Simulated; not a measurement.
# K2I3: a trial structure relaxed, part 3 of 3

Where does K2I3 go from the start given, A-type sesquioxide type (P-3m1, No. 164)?

DFT PBE, scalar-relativistic, plane waves, PAW.

## (5) The relaxation

The input, input.yaml:

```yaml
crystal:
  lattice:
    - [5.9666288569, 0.0, 0.0]
    - [-2.9833144284, 5.167252165, 0.0]
    - [0.0, 0.0, 7.4655202362]
  atoms:
    - { symbol: K, position: [0.3333333333, 0.6666666667, 0.2034393814] }
    - { symbol: K, position: [0.6666666667, 0.3333333333, 0.7965606186] }
    - { symbol: I, position: [0.0, 0.0, 0.0] }
    - { symbol: I, position: [0.3333333333, 0.6666666667, 0.6870221404] }
    - { symbol: I, position: [0.6666666667, 0.3333333333, 0.3129778596] }
basis:
  ecutwfc: 420
kpoints:
  mp_grid: { grid: [6, 6, 6] }
hamiltonian:
  xc: pbe
scf:
  occupations: { method: gaussian, width: 0.1 }
output:
  forces: true
  stress: true
  eigenvalues: true
  write_density: true
  write_potential: true
  elf: true
  volumetric_format: npy
relax:
  adjacent_minimum: "off"
  f_tol: 0.01
  max_steps: 80
  cell: { stress_tol: 0.05 }
```

The run is started by

```bash
$ dft run input.yaml --threads 1 --pin off --max-ram 2560MiB --backend cpu --events-out ev --progress --plain --runs-dir out
```

Standard output:

```text
Warning: RAYON_NUM_THREADS=1 ignored (pool sized by the plan → 1); use --threads N
Engine: dft, aarch64-unknown-linux-gnu
Pseudopotentials: kind: paw
Pseudopotential: K, paw, valence charge 9, recommended cutoff 420 eV (normal), K.paw
Pseudopotential: I, paw, valence charge 17, recommended cutoff 420 eV (normal), I.paw
Functional definition: PBE
  parameter kappa = 0.804
  parameter beta = 0.06672455060314922
  exchange = pbe_x(kappa = kappa, mu = beta*pi^2/3)
  correlation = pbe_c(beta = beta)
Crystal: 5 atoms, lattice volume = 230.170 Å³
Basis set: ecut = 420 eV, 4441 PW (Γ), exchange–correlation on 80×80×100 points (8 copies of the dense FFT grid, shifted against one another)
Bands: 42, of which v1, the nominal top of the filled ones, is band 35 counted from 1 (34 counted from 0)
Symmetry: 12 space group operations
Space group: P-3m1 (ITA 164), of the structure as read, at distance tolerance 6.1e-5 Å
k-points: 34 of 216
Non-local potential: K, projectors of the file, l = 0: 3, l = 1: 2, l = 2: 2
Non-local potential: I, projectors of the file, l = 0: 2, l = 1: 2, l = 2: 2, l = 3: 2
PAW form: soft (Blöchl's): semilocal exchange-correlation on the pseudo side does not see the compensation charge
PAW one-centre angular grid: K, 110 points (default); XC on 64 Gauss nodes
PAW one-centre angular grid: I, 590 points (default); XC on 64 Gauss nodes
Initial density: superposition of atomic densities (neutral atoms: chi_scale 0, normalization atom), corrected by the library's trained network
Initial wavefunctions: pseudopotential atomic-orbital guess
Functional: x = pbe(κ = 0.804, μ = 0.2195149727645171), c = pbe(β = 0.06672455060314922)
SCF iter   1: F=—  HF=-25619.473173 eV  |F-HF|=—  |Δ(HF+E_count)|=         —  Δρ=7.63e-4  dr2=2.38e-3  ethr=1.77e-3  ⟨swp⟩=12.2  Hψ=7557  notcnv=0
preconditioner: auto → LDOS  [metal: Δε(μ)=0.003 eV  Ē_g=12.491 eV  σ=0.100 eV  W_gap=0.02  n_scr=40 (ndim 8)  ℏωp=14.5 eV  f_vac=0.153  D(μ)=8.98/eV (n_scr^D=72)  β→1.0]
SCF iter   2: F=—  HF=-25619.472398 eV  |F-HF|=—  |Δ(HF+E_count)|=   7.75e-4  Δρ=4.56e-4  dr2=1.05e-3  ethr=3.45e-6  ⟨swp⟩=2.1  Hψ=2843  notcnv=0  defer=6
SCF iter   3: F=—  HF=-25619.472274 eV  |F-HF|=—  |Δ(HF+E_count)|=   1.24e-4  Δρ=2.41e-4  dr2=5.92e-4  ethr=1.52e-6  ⟨swp⟩=2.5  Hψ=2272  notcnv=0  defer=6
SCF iter   4: F=—  HF=-25619.472212 eV  |F-HF|=—  |Δ(HF+E_count)|=   6.16e-5  Δρ=1.93e-4  dr2=3.23e-4  ethr=8.57e-7  ⟨swp⟩=1.0  Hψ=1353  notcnv=0  defer=6
SCF iter   5: F=—  HF=-25619.472173 eV  |F-HF|=—  |Δ(HF+E_count)|=   3.87e-5  Δρ=1.05e-4  dr2=7.58e-5  ethr=4.69e-7  ⟨swp⟩=2.9  Hψ=2353  notcnv=0  defer=6
SCF iter   6: F=—  HF=-25619.472163 eV  |F-HF|=—  |Δ(HF+E_count)|=   1.04e-5  Δρ=3.62e-5  dr2=8.57e-6  ethr=1.10e-7  ⟨swp⟩=3.0  Hψ=2436  notcnv=0  defer=6
SCF iter   7: F=—  HF=-25619.472162 eV  |F-HF|=—  |Δ(HF+E_count)|=   6.81e-7  Δρ=9.79e-6  dr2=3.24e-7  ethr=1.24e-8  ⟨swp⟩=2.0  Hψ=1560  notcnv=0  defer=6
SCF iter   8: F=-25619.472162 eV  HF=-25619.472162 eV  |F-HF|=1.22e-8  |Δ(HF+E_count)|=   2.69e-7  Δρ=3.85e-6  dr2=4.00e-8  ethr=1.45e-10  ⟨swp⟩=17.1  Hψ=11209  notcnv=0
SCF 1 converged in 8 iterations: F = -25619.472162 eV  dr2 = 4.00e-8
relax step   1: F+E_penalty+E_count = -25619.47216244 eV  Δ(F+E_penalty+E_count) = +0.000e0 eV  max|allowed force component| = 4.581e-3 eV/Å  Δτ_max = 0.0000 Å  P = +0.139 GPa  Ω = 230.170 Å³  (8 SCF iters, dr2 threshold 1.00e-7 eV, accepted)
Crystal: 5 atoms, lattice volume = 231.297 Å³
Basis set: ecut = 420 eV, 4495 PW (Γ), exchange–correlation on 80×80×100 points (8 copies of the dense FFT grid, shifted against one another)
Initial density: handed on by an earlier stage of this run
Initial wavefunctions: those handed on with the density
iter 1 solved again at ethr=6.69e-7 eV; its pass at ethr=3.10e-3 eV (dr2=4.62e-4 eV) is discarded
SCF iter   1: F=—  HF=-25619.474782 eV  |F-HF|=—  |Δ(HF+E_count)|=         —  Δρ=2.98e-4  dr2=5.52e-4  ethr=6.69e-7  ⟨swp⟩=3.8  Hψ=8281  notcnv=0
preconditioner: auto → LDOS  [metal: Δε(μ)=0.004 eV  Ē_g=12.480 eV  σ=0.100 eV  W_gap=0.02  n_scr=40 (ndim 8)  ℏωp=14.4 eV  f_vac=0.152  D(μ)=9.11/eV (n_scr^D=72)  β→1.0]
SCF iter   2: F=—  HF=-25619.474680 eV  |F-HF|=—  |Δ(HF+E_count)|=   1.02e-4  Δρ=2.86e-4  dr2=2.38e-4  ethr=6.69e-7  ⟨swp⟩=2.0  Hψ=2446  notcnv=0
SCF iter   3: F=—  HF=-25619.474623 eV  |F-HF|=—  |Δ(HF+E_count)|=   5.75e-5  Δρ=7.50e-5  dr2=4.89e-5  ethr=3.45e-7  ⟨swp⟩=2.0  Hψ=2439  notcnv=0
SCF iter   4: F=—  HF=-25619.474641 eV  |F-HF|=—  |Δ(HF+E_count)|=   1.84e-5  Δρ=4.46e-5  dr2=2.32e-5  ethr=7.08e-8  ⟨swp⟩=2.1  Hψ=2208  notcnv=0
SCF iter   5: F=—  HF=-25619.474638 eV  |F-HF|=—  |Δ(HF+E_count)|=   2.96e-6  Δρ=3.03e-5  dr2=8.80e-6  ethr=3.36e-8  ⟨swp⟩=1.0  Hψ=1428  notcnv=0
SCF iter   6: F=—  HF=-25619.474636 eV  |F-HF|=—  |Δ(HF+E_count)|=   1.75e-6  Δρ=1.46e-5  dr2=1.09e-6  ethr=1.28e-8  ⟨swp⟩=2.6  Hψ=2064  notcnv=0
SCF iter   7: F=-25619.474636 eV  HF=-25619.474636 eV  |F-HF|=2.13e-8  |Δ(HF+E_count)|=   1.09e-7  Δρ=5.18e-6  dr2=7.11e-8  ethr=2.31e-10  ⟨swp⟩=10.0  Hψ=10949  notcnv=0
SCF 2 converged in 7 iterations: F = -25619.474636 eV  dr2 = 7.11e-8
relax step   2: F+E_penalty+E_count = -25619.47463629 eV  Δ(F+E_penalty+E_count) = -2.474e-3 eV  max|allowed force component| = 8.765e-3 eV/Å  Δτ_max = 0.0052 Å  P = +0.087 GPa  Ω = 231.297 Å³  energy of the carried Pulay correction = -6.050e-5 eV  (7 SCF iters, dr2 threshold 1.60e-7 eV, accepted)
Crystal: 5 atoms, lattice volume = 235.308 Å³
Basis set: ecut = 420 eV, 4591 PW (Γ), exchange–correlation on 80×80×100 points (8 copies of the dense FFT grid, shifted against one another)
iter 1 solved again at ethr=1.79e-5 eV; its pass at ethr=3.10e-3 eV (dr2=1.24e-2 eV) is discarded
SCF iter   1: F=—  HF=-25619.484417 eV  |F-HF|=—  |Δ(HF+E_count)|=         —  Δρ=1.75e-3  dr2=1.36e-2  ethr=1.79e-5  ⟨swp⟩=3.0  Hψ=8618  notcnv=0
preconditioner: auto → LDOS  [metal: Δε(μ)=0.009 eV  Ē_g=12.459 eV  σ=0.100 eV  W_gap=0.05  n_scr=40 (ndim 8)  ℏωp=14.3 eV  f_vac=0.157  D(μ)=9.36/eV (n_scr^D=84)  β→1.0]
SCF iter   2: F=—  HF=-25619.482695 eV  |F-HF|=—  |Δ(HF+E_count)|=   1.72e-3  Δρ=1.39e-3  dr2=6.64e-3  ethr=1.79e-5  ⟨swp⟩=2.3  Hψ=2459  notcnv=0
SCF iter   3: F=—  HF=-25619.481189 eV  |F-HF|=—  |Δ(HF+E_count)|=   1.51e-3  Δρ=4.20e-4  dr2=1.66e-3  ethr=9.63e-6  ⟨swp⟩=2.0  Hψ=2439  notcnv=0
SCF iter   4: F=—  HF=-25619.481060 eV  |F-HF|=—  |Δ(HF+E_count)|=   1.29e-4  Δρ=2.72e-4  dr2=9.05e-4  ethr=2.41e-6  ⟨swp⟩=1.0  Hψ=1428  notcnv=0
SCF iter   5: F=—  HF=-25619.480915 eV  |F-HF|=—  |Δ(HF+E_count)|=   1.45e-4  Δρ=1.54e-4  dr2=2.26e-4  ethr=1.31e-6  ⟨swp⟩=1.0  Hψ=1428  notcnv=0
SCF iter   6: F=—  HF=-25619.480872 eV  |F-HF|=—  |Δ(HF+E_count)|=   4.36e-5  Δρ=7.12e-5  dr2=1.86e-5  ethr=3.28e-7  ⟨swp⟩=2.5  Hψ=1882  notcnv=0
SCF iter   7: F=—  HF=-25619.480901 eV  |F-HF|=—  |Δ(HF+E_count)|=   2.92e-5  Δρ=2.07e-5  dr2=1.06e-6  ethr=2.69e-8  ⟨swp⟩=2.0  Hψ=2091  notcnv=0
SCF iter   8: F=—  HF=-25619.480901 eV  |F-HF|=—  |Δ(HF+E_count)|=   2.22e-7  Δρ=6.31e-6  dr2=1.08e-7  ethr=1.53e-9  ⟨swp⟩=2.0  Hψ=2106  notcnv=0
SCF iter   9: F=-25619.480901 eV  HF=-25619.480901 eV  |F-HF|=1.96e-9  |Δ(HF+E_count)|=   1.31e-8  Δρ=2.05e-6  dr2=8.90e-9  ethr=1.21e-10  ⟨swp⟩=12.3  Hψ=9866  notcnv=0
SCF 3 converged in 9 iterations: F = -25619.480901 eV  dr2 = 8.90e-9
relax step   3: F+E_penalty+E_count = -25619.48090117 eV  Δ(F+E_penalty+E_count) = -6.265e-3 eV  max|allowed force component| = 1.324e-2 eV/Å  Δτ_max = 0.0483 Å  P = -0.066 GPa  Ω = 235.308 Å³  energy of the carried Pulay correction = -2.739e-4 eV  (9 SCF iters, dr2 threshold 8.33e-8 eV, accepted)
[... 14 lines left out ...]
relax step   4: F+E_penalty+E_count = -25619.48160172 eV  Δ(F+E_penalty+E_count) = -7.005e-4 eV  max|allowed force component| = 1.179e-2 eV/Å  Δτ_max = 0.0408 Å  P = +0.075 GPa  Ω = 232.865 Å³  energy of the carried Pulay correction = -1.453e-4 eV  (9 SCF iters, dr2 threshold 2.83e-8 eV, accepted)
[... 13 lines left out ...]
relax step   5: F+E_penalty+E_count = -25619.48205411 eV  Δ(F+E_penalty+E_count) = -4.524e-4 eV  max|allowed force component| = 1.297e-3 eV/Å  Δτ_max = 0.0114 Å  P = +0.006 GPa  Ω = 234.308 Å³  energy of the carried Pulay correction = -2.217e-4 eV  (8 SCF iters, dr2 threshold 1.58e-8 eV, accepted)
Basis set: ecut = 420 eV, 4603 PW (Γ), exchange–correlation on 90×90×100 points (8 copies of the dense FFT grid, shifted against one another)
Initial wavefunctions: pseudopotential atomic-orbital guess (no wavefunctions were taken with the density)
iter 1 solved again at ethr=1.95e-7 eV; its pass at ethr=3.10e-3 eV (dr2=1.34e-4 eV) is discarded
SCF iter   1: F=—  HF=-25619.455038 eV  |F-HF|=—  |Δ(HF+E_count)|=         —  Δρ=4.91e-4  dr2=2.50e-5  ethr=1.95e-7  ⟨swp⟩=4.4  Hψ=11352  notcnv=0
preconditioner: auto → LDOS  [metal: Δε(μ)=0.013 eV  Ē_g=12.459 eV  σ=0.100 eV  W_gap=0.08  n_scr=40 (ndim 8)  ℏωp=14.4 eV  f_vac=0.157  D(μ)=9.38/eV (n_scr^D=84)  β→1.0]
SCF iter   2: F=—  HF=-25619.482248 eV  |F-HF|=—  |Δ(HF+E_count)|=   2.72e-2  Δρ=4.01e-5  dr2=1.09e-5  ethr=3.63e-8  ⟨swp⟩=3.4  Hψ=2522  notcnv=0
SCF iter   3: F=—  HF=-25619.482139 eV  |F-HF|=—  |Δ(HF+E_count)|=   1.09e-4  Δρ=2.91e-5  dr2=1.91e-6  ethr=1.58e-8  ⟨swp⟩=2.0  Hψ=1697  notcnv=0
SCF iter   4: F=—  HF=-25619.482235 eV  |F-HF|=—  |Δ(HF+E_count)|=   9.60e-5  Δρ=9.10e-6  dr2=1.76e-7  ethr=2.77e-9  ⟨swp⟩=2.0  Hψ=2034  notcnv=0
SCF iter   5: F=—  HF=-25619.482236 eV  |F-HF|=—  |Δ(HF+E_count)|=   1.38e-6  Δρ=2.03e-6  dr2=1.25e-8  ethr=2.55e-10  ⟨swp⟩=2.1  Hψ=2192  notcnv=0
SCF iter   6: F=—  HF=-25619.482237 eV  |F-HF|=—  |Δ(HF+E_count)|=   9.82e-8  Δρ=7.34e-7  dr2=1.67e-9  ethr=1.81e-11  ⟨swp⟩=2.0  Hψ=2348  notcnv=0
SCF iter   7: F=—  HF=-25619.482237 eV  |F-HF|=—  |Δ(HF+E_count)|=   1.70e-9  Δρ=2.49e-7  dr2=5.03e-10  ethr=2.42e-12  ⟨swp⟩=3.0  Hψ=2542  notcnv=0
SCF iter   8: F=—  HF=-25619.482237 eV  |F-HF|=—  |Δ(HF+E_count)|=  2.40e-10  Δρ=8.18e-8  dr2=5.52e-11  ethr=1.00e-12  ⟨swp⟩=2.0  Hψ=1871  notcnv=0
SCF iter   9: F=-25619.482237 eV  HF=-25619.482237 eV  |F-HF|=2.18e-11  |Δ(HF+E_count)|=  7.28e-12  Δρ=6.06e-8  dr2=3.11e-11  ethr=1.00e-12  ⟨swp⟩=9.0  Hψ=7230  notcnv=0
SCF 6 converged in 9 iterations: F = -25619.482237 eV  dr2 = 3.11e-11
relax step   6: F+E_penalty+E_count = -25619.48223650 eV  Δ(F+E_penalty+E_count) = -1.824e-4 eV  max|allowed force component| = 1.275e-3 eV/Å  Δτ_max = 0.0000 Å  P = +0.005 GPa  Ω = 234.308 Å³  stress off target by 5.23e-3 GPa  SCF on the basis re-selected at this cell (its energy is not comparable with the rows above)  (9 SCF iters)
basis re-selected at this cell: Δ(F+E_penalty+E_count) = -1.824e-4 eV, ΔP = -0.001 GPa vs the last step (what re-selecting the basis moved, of the pressure what is left beyond the Pulay correction that the steps carried, after the strain that the cell walked since its last selection, with what the two solves' SCF thresholds leave and, on support functions, any second-order correction that the steps lacked; it is no measure of the basis error at this ecutwfc). The dense FFT grid was sized anew with the basis: this SCF ran on 45×45×50 points, the steps before it on 40×40×50, so part of this shift can come from that change (see relax.cell in the input reference). This SCF's stress stands 5.23e-3 GPa from its target on what of the cell is left free (relax.cell.stress_tol is 5.00e-2 GPa) and its largest allowed force component is 1.28e-3 eV/Å (relax.f_tol is 1.00e-2 eV/Å): within both
SCF converged after 9 iterations
Free energy (F): -25619.482237 eV
Harris-Foulkes:  -25619.482237 eV  (|F-HF|=2.18e-11)
Internal energy: -25619.435332 eV  (E = F + TS)
E sigma→0 (E₀):  -25619.458784 eV
Entropy (-TS):   -0.046904 eV (-9.381 meV/atom)
Fermi energy:    2.321771 eV
--- Per-component energies (eV) ---
  E_band       = -1485.728836
  E_kinetic    = 1072.786179
  E_local      = -8074.470953  (includes V_loc(G=0)·N_el)
  E_nonlocal   = -247.213667
  E_hartree    = 3892.018206
  E_xc         = -653.316563
  E_vxc        = -713.772521  (∫ρ·V_xc dr)
  E_paw        = -16012.203668  (= ΣΔE_a)
  E_vpaw       = -1307.094203  (= ΣTr[D̂ρ^β])
  E_aug_tail   = -0.000044  (compensation charges beyond the density's cutoff)
  E_ewald      = -5597.034822
  E_smearing   = -0.046904  (= −TS)
  E_closure    = 0.000000  (closes the sum)
  Σ components = -25619.482237   (vs F -25619.482237, Δ=0.00e0)
--- Forces (eV/Å), atoms counted from 1 ---
  atom   1  K      0.00000000     0.00000000    -0.00127537
  atom   2  K     -0.00000000    -0.00000000     0.00127537
  atom   3  I     -0.00000000    -0.00000000     0.00000000
  atom   4  I      0.00000000     0.00000000    -0.00049051
  atom   5  I     -0.00000000    -0.00000000     0.00049051
  max |Σ_I F_I| component: 8.67e-19 eV/Å
--- Stress (GPa, compression-positive) ---
        0.004154      -0.000000      -0.000000
        0.000000       0.004154      -0.000000
       -0.000000      -0.000000       0.005233
  P = ⅓ Tr σ = 0.0045 GPa (0.045 kbar)
--- Band table (eV; the first three rows and the last of 34) ---
  k-point 0: bands = ["-41.1438", "-41.1411", "-41.1411", "-41.1330", "-41.1330", "-40.9957", "-40.9957", "-40.9956", "-40.9956", "-40.9868", "-40.9868", "-40.9867", "-40.9867", "-40.9863", "-40.9863", "-26.5915", "-26.5888", "-10.1196", "-10.0925", "-10.0925", "-10.0768", "-10.0768", "-10.0759", "-8.7986", "-8.4320", "-8.3224", "0.9862", "0.9862", "1.1447", "1.2692", "1.3287", "1.3287", "2.0918", "2.1746", "2.1746", "6.3814", "7.9275", "7.9275", "8.4524", "8.4816", "9.1589", "9.1589"]
  k-point 1: bands = ["-41.1438", "-41.1411", "-41.1411", "-41.1330", "-41.1330", "-40.9957", "-40.9957", "-40.9956", "-40.9956", "-40.9868", "-40.9868", "-40.9867", "-40.9867", "-40.9863", "-40.9863", "-26.5915", "-26.5888", "-10.1223", "-10.0919", "-10.0919", "-10.0851", "-10.0773", "-10.0773", "-8.7790", "-8.4495", "-8.3044", "0.9552", "0.9552", "1.1103", "1.2944", "1.3922", "1.3922", "1.9835", "2.1284", "2.1284", "6.6119", "8.0478", "8.0478", "8.4447", "8.6854", "8.9324", "8.9324"]
  k-point 2: bands = ["-41.1438", "-41.1411", "-41.1411", "-41.1330", "-41.1330", "-40.9956", "-40.9956", "-40.9956", "-40.9956", "-40.9868", "-40.9868", "-40.9867", "-40.9867", "-40.9863", "-40.9863", "-26.5913", "-26.5890", "-10.1259", "-10.1049", "-10.0907", "-10.0907", "-10.0784", "-10.0784", "-8.7363", "-8.4820", "-8.2749", "0.9091", "0.9091", "1.0527", "1.3598", "1.5246", "1.5246", "1.7556", "2.0154", "2.0154", "7.1870", "8.2972", "8.2972", "8.5355", "8.6593", "8.8636", "8.8636"]
  k-point 33: bands = ["-41.1438", "-41.1411", "-41.1411", "-41.1330", "-41.1330", "-40.9957", "-40.9956", "-40.9956", "-40.9956", "-40.9868", "-40.9867", "-40.9867", "-40.9867", "-40.9863", "-40.9863", "-26.5900", "-26.5900", "-10.1596", "-10.1596", "-10.1192", "-10.0794", "-10.0715", "-10.0715", "-8.5374", "-8.4120", "-8.4120", "0.4383", "0.4383", "0.7445", "1.7060", "1.7060", "1.7450", "2.0281", "2.0281", "2.1064", "8.5142", "8.6443", "8.7467", "8.7467", "9.0275", "9.3733", "9.3733"]
--- Relaxed structure (5 steps of the walk, 5 accepted, 1 SCFs on fresh bases) ---
  F+E_penalty+E_count = -25619.48223650 eV   max|allowed force component| = 1.275e-3 eV/Å   (the final SCF, on the basis selected at the relaxed cell)
  cell:  # Å, volume = 234.3085 Å³
    - [6.0945597080754155, -2.9486523273036735e-11, -2.1930986493762276e-18]
    - [-3.0472798540121717, 5.278043532089125, 1.0965493246881103e-18]
    - [-2.7440323069555053e-18, 1.3283427058816567e-29, 7.284046840536682]
  atoms:
    - { symbol: K, position: [0.3333333333333333, 0.6666666666666666, 0.20830848009738318] }
    - { symbol: K, position: [0.6666666666666666, 0.3333333333333333, 0.7916915199026169] }
    - { symbol: I, position: [7.800603675174537e-36, 1.6460346052000196e-47, -2.3236471419167876e-20] }
    - { symbol: I, position: [0.3333333333333333, 0.6666666666666666, 0.6989406185946196] }
    - { symbol: I, position: [0.6666666666666666, 0.3333333333333333, 0.3010593814053803] }
```

Wall time 1.7 min (1 thread of Arm Neoverse V2, shared host); peak memory 0.59 GiB.

The steps of the relaxation:

| step | E - E(step 1) (eV/cell) | largest force component (eV/Å) | pressure (GPa) | volume (Å³) |
| --- | --- | --- | --- | --- |
| 1 | 0.0000 | 0.0046 | 0.14 | 230.17 |
| 2 | -0.0025 | 0.0088 | 0.09 | 231.30 |
| 3 | -0.0087 | 0.0132 | -0.07 | 235.31 |
| 4 | -0.0094 | 0.0118 | 0.08 | 232.87 |
| 5 | -0.0099 | 0.0013 | 0.01 | 234.31 |
| 6 | -0.0101 | 0.0013 | 0.00 | 234.31 |

Step 1 is the start. Step 6 repeats the geometry before it on a plane-wave basis chosen anew for that cell, so its energy need not be comparable with the rows above.

|  | before | after | change |
| --- | --- | --- | --- |
| a (Å) | 5.967 | 6.095 | +2.1 % |
| b (Å) | 5.967 | 6.095 | +2.1 % |
| c (Å) | 7.466 | 7.284 | -2.4 % |
| volume (Å³/atom) | 46.03 | 46.86 | +1.8 % |
| shortest distance (Å) | 3.541 | 3.574 | +0.9 % |
| space group (0.01 Å) | P-3m1 | P-3m1 | same |

Forces and stress were held to the start's 12 operations: a distortion of lower symmetry was not tested.

Density in a lattice plane of the grid's cell (edges 6.09 and 7.28 Å, at 0.333 of the third edge), which holds K and I.

Values in e/Å³, 12 rows by 10 columns:
```
 0.03  0.05  0.06  0.04  0.02  0.07  0.44  0.61  0.14  0.02
 0.03  0.05  0.05  0.03  0.03  0.35  3.02  3.78  0.86  0.05
 0.03  0.06  0.06  0.04  0.03  0.35  3.01  3.76  0.87  0.05
 0.03  0.05  0.06  0.04  0.02  0.07  0.46  0.63  0.14  0.02
 0.02  0.03  0.03  0.02  0.02  0.02  0.05  0.06  0.03  0.02
 0.01  0.01  0.01  0.01  0.02  0.07  0.17  0.19  0.10  0.03
 0.02  0.01  0.01  0.01  0.06  0.28  0.82  0.99  0.43  0.10
 0.03  0.01  0.01  0.02  0.11  0.62  7.84 12.70  1.12  0.18
 0.04  0.01  0.02  0.02  0.10  0.56  5.32  9.02  0.94  0.17
 0.03  0.03  0.03  0.03  0.05  0.21  0.58  0.69  0.32  0.08
 0.03  0.05  0.06  0.04  0.03  0.05  0.11  0.12  0.07  0.03
 0.03  0.07  0.07  0.04  0.02  0.02  0.04  0.04  0.03  0.02
```
Columns run along the first of these edges and rows up along the second, over one cell in 10 and 12 even steps from the bottom left corner. Atoms in the plane (fractional): K at (0.67, 0.79), I at (0.67, 0.30).

ELF in the same plane.

Ten even steps from '0' (0.00) to '9' (0.88):
```
12333221000134420000
01111100002799985100
00000000006999998400
01111110017997799500
12333220016998999500
24455431004899997200
24555541000257641000
13455421000000000000
01233210001222221100
00011000135788887520
00000000368888888852
10000002688776678875
20000004787642257886
20000003787624346886
10000002688642357885
00000001478776678873
00000000158888888741
01222110025788886410
13444321001233321000
23455431000000000000
```
Columns run along the first of these edges and rows up along the second, over one cell in 20 and 20 even steps from the bottom left corner. Atoms in the plane (fractional): K at (0.67, 0.79), I at (0.67, 0.30).

Both are smooth fields of the valence electrons: close to the nuclei they are not physical.

Outside the cores ELF peaks at 0.79 beside I, off the lines to its neighbours, 1.4 Å from I.

## (6) Results

This closing draws on all 3 parts. Changes of volume or cell count from the first structure of part 1.

Formation energies count from the elements, computed with the same settings in runs not shown here.

```
                          quantity                                                                       value
                              cell  a = 6.095 Å, b = 6.095 Å, c = 7.284 Å, α = 90.00°, β = 90.00°, γ = 120.00°
                       space group                                                             P-3m1 (No. 164)
                            volume                                                               46.86 Å³/atom
                   gap on the mesh                                                                none (metal)
formation energy from the elements                                                              -1.033 eV/atom
```

The space group stayed P-3m1, and from the first guess the volume went from 39.27 to 46.86 Å³/atom. With -1.03 eV/atom it lies under the elements, which doesn't yet make it stable against other compounds of them. The runs treat I without spin-orbit coupling. The final runs have no spin polarisation, so no magnetic state was tried and one may lie lower.
